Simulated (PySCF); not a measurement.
# How the numerical set-up moves the result for GeSb

Which parts of the numerical set-up matter for GeSb? Each run edits the base script.

The runs use PySCF 2.14.0; method and basis as typed in the scripts.

6 further runs of the same task are left out: 1 for a known fault of the program, 5 that didn't finish.

## (1) Starting geometry

GeSb: 2 atoms, charge 0, spin multiplicity 2.

Bond lengths: Ge1–Sb2 2.904 Å.

## (2) Base script

The input, input.py:

```python
from pyscf import gto, scf

mol = gto.M(
    atom='Ge 0 0 0; Sb 0 0 2.904',
    basis='3-21g',
    charge=0,
    spin=1,
    verbose=4,
)
mf = scf.UHF(mol)
mf.kernel()
mf.dip_moment()
print('orbital energies (hartree):', [e[max(0, n-3):n+3].round(4) for e, n in zip(mf.mo_energy, mol.nelec)])
```

Command:

```sh
> OMP_NUM_THREADS=1 python input.py
```

Its log is not repeated here.

It gives: E(SCF) = -8350.951356 Eh, ⟨S²⟩ = 0.783, μ = 2.27 D.

No relativity is included for the heavy element. The bond length is a typed value, not an optimised one.

## (3) Spin-free X2C on

Variant 1 changes spin-free X2C: off → on.

Changes to input.py since step 2:

```diff
@@ -10,2 +10,3 @@
 mf = scf.UHF(mol)
+mf = mf.sfx2c1e()
 mf.kernel()
```

Command:

```sh
> OMP_NUM_THREADS=1 python input.py
```

Log:

```text
PySCF version 2.14.0

[INPUT] verbose = 4
[INPUT] num. atoms = 2
[INPUT] num. electrons = 83
[INPUT] charge = 0
[INPUT] spin (= nelec alpha-beta = 2S) = 1
[INPUT] symmetry False subgroup None
[INPUT] Mole.unit = angstrom
[INPUT] Symbol           X                Y                Z      unit          X                Y                Z       unit  Magmom
[INPUT]  1 Ge     0.000000000000   0.000000000000   0.000000000000 AA    0.000000000000   0.000000000000   0.000000000000 Bohr   0.0
[INPUT]  2 Sb     0.000000000000   0.000000000000   2.904000000000 AA    0.000000000000   0.000000000000   5.487764665737 Bohr   0.0

nuclear repulsion = 297.388845806281
number of shells = 23
number of NR pGTOs = 135
number of NR cGTOs = 53
basis = 3-21g
ecp = {}

******** <class 'pyscf.x2c.sfx2c1e.sfX2C1eUHF'> ********
method = sfX2C1eUHF
initial guess = minao
damping factor = 0
level_shift factor = 0
DIIS = <class 'pyscf.scf.diis.CDIIS'>
diis_start_cycle = 1
diis_space = 8
diis_damp = 0
SCF conv_tol = 1e-09
SCF conv_tol_grad = None
SCF max_cycles = 50
direct_scf = True
direct_scf_tol = 1e-13
number electrons alpha = 42  beta = 41

******** <class 'pyscf.x2c.sfx2c1e.SpinFreeX2CHelper'> ********
approx = 1e
xuncontract = 1
Set gradient conv threshold to 3.16228e-05
init E= -8460.7078326551
[... the frontier-level lines of each cycle are left out ...]

cycle= 1 E= -8478.14772779684  delta_E= -17.4  |g|= 0.232  |ddm|= 1.17
cycle= 2 E= -8478.08643131115  delta_E= 0.0613  |g|= 0.339  |ddm|= 1.09
cycle= 3 E= -8478.22706430077  delta_E= -0.141  |g|= 0.0178  |ddm|= 0.609
cycle= 4 E= -8478.22867537689  delta_E= -0.00161  |g|= 0.0147  |ddm|= 0.0731
cycle= 5 E= -8478.23032484399  delta_E= -0.00165  |g|= 0.0167  |ddm|= 0.0633
cycle= 6 E= -8478.22749600357  delta_E= 0.00283  |g|= 0.0111  |ddm|= 0.131
cycle= 7 E= -8478.22816246331  delta_E= -0.000666  |g|= 0.00857  |ddm|= 0.0976
cycle= 8 E= -8478.22912559018  delta_E= -0.000963  |g|= 0.00618  |ddm|= 0.0841
cycle= 9 E= -8478.22951203251  delta_E= -0.000386  |g|= 0.00564  |ddm|= 0.0551
cycle= 10 E= -8478.22997707121  delta_E= -0.000465  |g|= 0.0034  |ddm|= 0.116
cycle= 11 E= -8478.22997399621  delta_E= 3.07e-06  |g|= 0.00282  |ddm|= 0.0361
cycle= 12 E= -8478.2299686147  delta_E= 5.38e-06  |g|= 0.00408  |ddm|= 0.0836
cycle= 13 E= -8478.2300510956  delta_E= -8.25e-05  |g|= 0.00104  |ddm|= 0.0304
cycle= 14 E= -8478.23006046601  delta_E= -9.37e-06  |g|= 0.000478  |ddm|= 0.0124
cycle= 15 E= -8478.23006324197  delta_E= -2.78e-06  |g|= 9.42e-05  |ddm|= 0.00941
cycle= 16 E= -8478.23006329591  delta_E= -5.39e-08  |g|= 5.94e-05  |ddm|= 0.00194
cycle= 17 E= -8478.23006331576  delta_E= -1.99e-08  |g|= 1.18e-05  |ddm|= 0.000666
cycle= 18 E= -8478.23006331518  delta_E= 5.89e-10  |g|= 9.07e-06  |ddm|= 0.000139
Extra cycle  E= -8478.23006331572  delta_E= -5.4e-10  |g|= 1.1e-05  |ddm|= 3.99e-05
converged SCF energy = -8478.23006331572  <S^2> = 0.79141103  2S+1 = 2.040991
Dipole moment(X, Y, Z, Debye):  0.00000,  0.00000, -2.18520
orbital energies (hartree): [array([-0.3006, -0.2921, -0.2491, -0.0215, -0.0149,  0.0705]), array([-0.5285, -0.2818, -0.2401, -0.0287, -0.0091,  0.0469])]
```

Wall time 2.6 s (1 thread of Intel Xeon Platinum 8175M at 2.50GHz, shared host).

Outcome: E(SCF) = -8478.230063 Eh, ⟨S²⟩ = 0.791, μ = 2.19 D.

## (4) Cartesian functions on

Variant 2 changes Cartesian functions: off → on.

Changes to input.py since step 2:

```diff
@@ -7,2 +7,3 @@
     spin=1,
+    cart=True,
     verbose=4,
```

Command:

```sh
> OMP_NUM_THREADS=1 python input.py
```

Log:

```text
[... 9 set-up lines left out, the same as in an earlier log ...]
[INPUT] Cartesian GTO integrals (6d 10f)
[... 6 set-up lines left out, the same as in an earlier log ...]
number of NR pGTOs = 144
number of NR cGTOs = 56
[... 3 set-up lines left out, the same as in an earlier log ...]
******** <class 'pyscf.scf.uhf.UHF'> ********
method = UHF
[... 14 set-up lines left out, the same as in an earlier log ...]
init E= -8329.69150076352
[... the frontier-level lines of each cycle are left out ...]

cycle= 1 E= -8351.37301660997  delta_E= -21.7  |g|= 0.434  |ddm|= 8.16
cycle= 2 E= -8351.35186505664  delta_E= 0.0212  |g|= 0.24  |ddm|= 0.835
cycle= 3 E= -8351.4024369519  delta_E= -0.0506  |g|= 0.121  |ddm|= 0.686
cycle= 4 E= -8351.4217160859  delta_E= -0.0193  |g|= 0.0143  |ddm|= 0.253
cycle= 5 E= -8351.42340515611  delta_E= -0.00169  |g|= 0.0156  |ddm|= 0.071
cycle= 6 E= -8351.4224211711  delta_E= 0.000984  |g|= 0.014  |ddm|= 0.04
cycle= 7 E= -8351.42100171861  delta_E= 0.00142  |g|= 0.00958  |ddm|= 0.107
cycle= 8 E= -8351.42210651823  delta_E= -0.0011  |g|= 0.00751  |ddm|= 0.107
cycle= 9 E= -8351.42302436132  delta_E= -0.000918  |g|= 0.00616  |ddm|= 0.12
cycle= 10 E= -8351.42295464829  delta_E= 6.97e-05  |g|= 0.0054  |ddm|= 0.0512
cycle= 11 E= -8351.42330575745  delta_E= -0.000351  |g|= 0.00288  |ddm|= 0.106
cycle= 12 E= -8351.42331933622  delta_E= -1.36e-05  |g|= 0.00173  |ddm|= 0.0262
cycle= 13 E= -8351.42331279378  delta_E= 6.54e-06  |g|= 0.00255  |ddm|= 0.048
cycle= 14 E= -8351.42334469913  delta_E= -3.19e-05  |g|= 0.000697  |ddm|= 0.0298
cycle= 15 E= -8351.42334870672  delta_E= -4.01e-06  |g|= 0.000324  |ddm|= 0.0159
cycle= 16 E= -8351.42334939717  delta_E= -6.9e-07  |g|= 6.38e-05  |ddm|= 0.00416
cycle= 17 E= -8351.42334931979  delta_E= 7.74e-08  |g|= 0.000111  |ddm|= 0.00104
cycle= 18 E= -8351.42334938368  delta_E= -6.39e-08  |g|= 6.59e-06  |ddm|= 0.00129
cycle= 19 E= -8351.42334938347  delta_E= 2.15e-10  |g|= 1.36e-06  |ddm|= 6.59e-05
Extra cycle  E= -8351.42334938348  delta_E= -1.27e-11  |g|= 1.49e-06  |ddm|= 5.78e-06
converged SCF energy = -8351.42334938348  <S^2> = 0.78309064  2S+1 = 2.0328213
Dipole moment(X, Y, Z, Debye): -0.00000, -0.00000, -2.27025
orbital energies (hartree): [array([-0.3009, -0.2931, -0.2517, -0.0231, -0.0175,  0.0704]), array([-0.5141, -0.283 , -0.2427, -0.0316, -0.0107,  0.0436])]
```

Run time: 1.8 s. Hardware: 1 thread of Intel Xeon Platinum 8175M at 2.50GHz, shared host.

Result: E(SCF) = -8351.423349 Eh (-12.8436 eV from the base), ⟨S²⟩ = 0.783, μ = 2.27 D.

## (5) Comparison

| run | E(SCF) (hartree) | from base (eV) | cycles | gap, α spin (eV) | SCF dipole (D) | functions |
| --- | --- | --- | --- | --- | --- | --- |
| base | -8350.951356 | 0 | 18 | 6.22 | 2.27 | 53 |
| spin-free X2C on | -8478.230063 | -3463.4301 | 18 | 6.19 | 2.19 | 53 |
| Cartesian functions on | -8351.423349 | -12.8436 | 19 | 6.22 | 2.27 | 56 |

Wall time on 1 thread of Intel Xeon Platinum 8175M at 2.50GHz, shared host, start-up included: base 2.1 s; spin-free X2C on 2.6 s; Cartesian functions on 1.8 s.

In words: The largest comparable shift of the SCF energy, -3463.430 eV, comes with the run “spin-free X2C on”. Scalar relativity lowers the total energy by 3463.43 eV, nearly all of it in the inner shells; a basis contracted without relativity catches only part of it.
